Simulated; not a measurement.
# Mo2S4O: the cost of one run

Method: DFT PBE, scalar-relativistic, plane waves, PAW.

The COD entry's cell or inner coordinates are ideal or old and differ from later refinements, so a difference from it is no clean test against experiment.

26 further runs of the same task are left out: 26 set aside as unsound or not needed. Runs told in other sessions of the task aren't counted.

## 1. The system as given

The structure is trigonal, space group R-3m (No. 166). The conventional cell has a = 3.171 Å, b = 3.171 Å, c = 18.345 Å, α = 90.00°, β = 90.00°, γ = 120.00°. Mo (site symmetry -3m) is surrounded by 6 S at 2.39 Å. Around S (site symmetry 3m) lie 3 Mo at 2.39 Å.

Structure file:

```cif
data_structure
_symmetry_space_group_name_H-M 'R-3m:H'
_symmetry_Int_Tables_number 166
_cell_length_a 3.1710
_cell_length_b 3.1710
_cell_length_c 18.3450
_cell_angle_alpha 90.000
_cell_angle_beta 90.000
_cell_angle_gamma 120.000
_cell_volume 159.75
loop_
_atom_site_label
_atom_site_type_symbol
_atom_site_symmetry_multiplicity
_atom_site_Wyckoff_symbol
_atom_site_fract_x
_atom_site_fract_y
_atom_site_fract_z
_atom_site_occupancy
Mo1 Mo 3 a 0.00000 0.00000 0.00000 1
S1 S 6 c 0.00000 0.00000 0.75000 1
```

The structure comes from the Crystallography Open Database.

## 7. The grid

Atoms count from 1 in the order of the input.

O is moved along a line over the surface and along the normal, above a rigid substrate.

First coordinate, position of O7 along the diagonal of the surface cell, from above S6: 8 values from 0.00 to 6.11 Å, periodic. Second coordinate, height of O7 above the plane of S6: 8 values from −0.30 to 3.47 Å.

Nothing else is relaxed. Points are written as (first, second).

(The set-up runs are not shown.)

## 8. The run at (1.74 Å, 0.24 Å)

File input.yaml:

```yaml
crystal:
  lattice:
    - [3.1925845544, 0.0, 0.0]
    - [-1.5962922772, 6.7935280079, 0.0]
    - [0.0, 0.0, 21.7642745314]
  atoms:
    - { symbol: S, position: [0.902891696, 0.805783392, 0.1837874262] }
    - { symbol: Mo, position: [0.5276060385, 0.055212077, 0.2158673382] }
    - { symbol: S, position: [0.1523203809, 0.3046407619, 0.2479472502] }
    - { symbol: S, position: [0.4266283358, 0.8528921034, 0.3049888882] }
    - { symbol: Mo, position: [0.0514810311, 0.1025175806, 0.3307824578] }
    - { symbol: S, position: [0.6065987334, 0.2130360192, 0.4026908647] }
    - { symbol: O, position: [0.8565987334, 0.4630360192, 0.4137181103], spin: 2.0 }
basis:
  ecutwfc: 420
kpoints:
  mp_grid: { grid: [9, 4, 1] }
hamiltonian:
  xc: pbe
  pseudopotentials: { kind: paw, paw: { folder: soft_1 } }
scf:
  occupations: { method: gaussian, width: 0.1 }
output:
  forces: true
  eigenvalues: true
  populations: true
magnetization:
  spin_polarized: true
efield:
  axis: 3
  dipole_correction: true
  ramp_width: 0.04
```

On the command line:

```console
dft run input.yaml --threads 1 --pin off --max-ram 3072MiB --backend cpu --events-out ev --progress --plain --runs-dir out
```

Q: Estimate wall time and peak memory on 1 thread of Intel Xeon 6975P-C (Granite Rapids), shared host.

About 63 s, with a peak of 0.9 GiB.
